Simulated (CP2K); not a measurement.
**C4H10Zn (diethylzinc (DEZ)) at GFN2-xTB**

Aim: the vertical ionisation energy of C4H10Zn (diethylzinc (DEZ)) at GFN2-xTB, from 2 runs. 

The results are computed with CP2K 2026.2.

5 further runs of the same task are left out: 4 that didn't finish, 1 set aside as unsound or not needed.

## Step 1: The structure to begin with

C4H10Zn has 15 atoms, charge 0, and is taken as a singlet. SMILES: `CC[Zn]CC`. The coordinates come from a PBE0-D4/def2-TZVP relaxation.

Bond lengths: C1–C2 1.529 Å, C2–Zn3 1.958 Å, Zn3–C4 1.958 Å, C4–C5 1.529 Å, C1–H6 1.094 Å, C1–H7 1.096 Å, C1–H8 1.094 Å, C2–H9 1.096 Å, C2–H10 1.096 Å, C4–H11 1.096 Å, C4–H12 1.096 Å, C5–H13 1.094 Å, C5–H14 1.096 Å, C5–H15 1.094 Å. Some angles: C1–C2–Zn3 115.4°, C2–Zn3–C4 179.9°, Zn3–C4–C5 115.4°, C1–C2–H9 109.9°, C1–C2–H10 109.9°, Zn3–C2–H9 107.9°, Zn3–C2–H10 107.9°, C2–C1–H6 112.0°, C2–C1–H7 112.0°, C2–C1–H8 112.0°.

## Step 2: A single-point energy at GFN2-xTB

molecule.xyz

```xyz
15

C      0.235270     1.980200     1.807360
C      1.039000     0.686130     1.679060
Zn     0.521310    -0.479880     0.193880
C      0.000380    -1.642790    -1.292580
C     -1.157340    -1.131600    -2.150140
H     -0.830540     1.786550     1.957870
H      0.570280     2.589730     2.654020
H      0.320050     2.604740     0.913570
H      0.961770     0.105170     2.605510
H      2.104800     0.917890     1.568710
H     -0.247790    -2.627070    -0.878570
H      0.885570    -1.805020    -1.918630
H     -0.929610    -0.166540    -2.611560
H     -1.402420    -1.823120    -2.963990
H     -2.070730    -0.994400    -1.564490
```

run.inp

```
&GLOBAL
 PROJECT_NAME run
 RUN_TYPE ENERGY
 PRINT_LEVEL MEDIUM
&END GLOBAL

&FORCE_EVAL
 METHOD Quickstep
 &DFT
  CHARGE 0
  MULTIPLICITY 1
  &QS
   METHOD XTB
   EPS_DEFAULT 1.0E-10
   &XTB
    GFN_TYPE TBLITE
    &TBLITE
     METHOD GFN2
    &END TBLITE
    CHECK_ATOMIC_CHARGES F
   &END XTB
  &END QS
  &POISSON
   PERIODIC NONE
   POISSON_SOLVER ANALYTIC
  &END POISSON
  &SCF
   SCF_GUESS ATOMIC
   EPS_SCF 1.0E-06
   MAX_SCF 150
   ADDED_MOS 8
   &DIAGONALIZATION
    ALGORITHM STANDARD
   &END DIAGONALIZATION
   &MIXING
    METHOD DIRECT_P_MIXING
    ALPHA 0.4
   &END MIXING
   &SMEAR ON
    METHOD FERMI_DIRAC
    ELECTRONIC_TEMPERATURE [K] 300
   &END SMEAR
  &END SCF
  &PRINT
   &MOMENTS
    PERIODIC F
    REFERENCE COM
    MAX_MOMENT 1
   &END MOMENTS
   &MO ON
    ENERGIES T
    OCCUPATION_NUMBERS T
    NDIGITS 6
    &EACH
     QS_SCF 0
    &END EACH
    ADD_LAST NUMERIC
   &END MO
   &HIRSHFELD OFF
   &END HIRSHFELD
  &END PRINT
 &END DFT
 &SUBSYS
  &CELL
   ABC [angstrom] 20.2 21.2 21.6
   PERIODIC NONE
  &END CELL
  &TOPOLOGY
   COORD_FILE_NAME molecule.xyz
   COORD_FILE_FORMAT XYZ
   &CENTER_COORDINATES
   &END CENTER_COORDINATES
  &END TOPOLOGY
 &END SUBSYS
&END FORCE_EVAL
```

The run is started by

```sh
OMP_NUM_THREADS=1 cp2k.psmp -i run.inp -o run.out
```

Log, shortened:

```text
CP2K| version string:                                       CP2K version 2026.2
[...]
 GLOBAL| Method name                                                        CP2K
[...]
 GLOBAL| Run type                                                         ENERGY
[...]
                             - Atoms:                                         15
[...]
                             - Spherical basis functions:                     30
[...]
 Number of electrons:                                                         28
[...]
  *** SCF run converged in    20 steps ***
[...]
  Fermi energy:                                                -0.18977609328695
[...]
 TB_DIPOLE| Moment [Debye]          0.14635145      -0.13479883       0.05449330
 TB_DIPOLE| Derivative [a.u.]       0.00000000       0.00000000       0.00000000
[...]
 ENERGY| Total FORCE_EVAL ( QS ) energy [hartree]            -14.136476001874746
[...]
```

Wall time 0.34 s (1 thread of Arm Neoverse V1, shared host).

## Step 3: The doublet cation, same level

molecule.xyz is that of step 2.

job.inp

```
&GLOBAL
  PROJECT job
  RUN_TYPE ENERGY
  PRINT_LEVEL MEDIUM
&END GLOBAL

&FORCE_EVAL
  METHOD QUICKSTEP
  &DFT
    CHARGE 1
    MULTIPLICITY 2
    UKS T
    &QS
      METHOD XTB
      EPS_DEFAULT 1.0E-10
      &XTB
        GFN_TYPE TBLITE
        &TBLITE
          METHOD GFN2
        &END TBLITE
        CHECK_ATOMIC_CHARGES F
      &END XTB
    &END QS
    &POISSON
      PERIODIC NONE
      POISSON_SOLVER ANALYTIC
    &END POISSON
    &SCF
      SCF_GUESS ATOMIC
      EPS_SCF 1.0E-06
      MAX_SCF 150
      ADDED_MOS 8
      &DIAGONALIZATION
        ALGORITHM STANDARD
      &END DIAGONALIZATION
      &MIXING
        METHOD DIRECT_P_MIXING
        ALPHA 0.4
      &END MIXING
      &SMEAR ON
        METHOD FERMI_DIRAC
        ELECTRONIC_TEMPERATURE [K] 300
        FIXED_MAGNETIC_MOMENT 1.0
      &END SMEAR
    &END SCF
    &PRINT
      &MOMENTS
        PERIODIC F
        REFERENCE COM
        MAX_MOMENT 1
      &END MOMENTS
      &MO ON
        ENERGIES T
        OCCUPATION_NUMBERS T
        NDIGITS 6
        &EACH
          QS_SCF 0
        &END EACH
        ADD_LAST NUMERIC
      &END MO
      &HIRSHFELD OFF
      &END HIRSHFELD
    &END PRINT
  &END DFT
  &SUBSYS
    &CELL
      ABC 20.2 21.2 21.6
      PERIODIC NONE
    &END CELL
    &TOPOLOGY
      COORD_FILE_NAME molecule.xyz
      COORD_FILE_FORMAT XYZ
      &CENTER_COORDINATES
      &END CENTER_COORDINATES
    &END TOPOLOGY
  &END SUBSYS
&END FORCE_EVAL
```

The run is started by

```sh
OMP_NUM_THREADS=1 cp2k.psmp -i job.inp -o job.out
```

Log, shortened:

```text
CP2K| version string:                                       CP2K version 2026.2
[...]
 GLOBAL| Method name                                                        CP2K
[...]
 GLOBAL| Run type                                                         ENERGY
[...]
                             - Atoms:                                         15
[...]
                             - Spherical basis functions:                     30
[...]
 Number of electrons:                                                         14
[...]
  *** SCF run converged in    19 steps ***
[...]
  Fermi energy:                                                -0.49056070948237
[...]
 TB_DIPOLE| Moment [Debye]         -0.30719147       0.28307044      -0.11452119
 TB_DIPOLE| Derivative [a.u.]       0.00000000       0.00000000       0.00000000
[...]
 ENERGY| Total FORCE_EVAL ( QS ) energy [hartree]            -13.698266984808740
[...]
```

Wall time 0.36 s (1 thread of Arm Neoverse V1, shared host).

## Step 4: Results

Level: GFN2-xTB.

| quantity | value |
| --- | --- |
| singlet C4H10Zn: total energy | -14.13648 Eh |
| singlet C4H10Zn: dipole moment (from atomic charges alone) | 0.21 D |
| singlet C4H10Zn: HOMO energy | -9.14 eV |
| singlet C4H10Zn: LUMO energy | -4.27 eV |
| singlet C4H10Zn: HOMO–LUMO gap | 4.87 eV |
| singlet C4H10Zn: dispersion energy | -18.11 kJ/mol |
| doublet cation: total energy | -13.69827 Eh |
| doublet cation: HOMO energy (highest over α and β) | -15.07 eV |
| doublet cation: LUMO energy (lowest over α and β) | -14.66 eV |
| doublet cation: dispersion energy | -15.07 kJ/mol |
| vertical ionisation energy (to the doublet cation) | 11.924 eV |

**Reading.** The vertical ionisation energy comes to 11.92 eV (275 kcal/mol). No empirical shift is applied, and without it xTB methods put this difference several eV too high. The dipole (singlet C4H10Zn) comes from point charges on the atoms alone, without atomic dipoles, so it is partial.
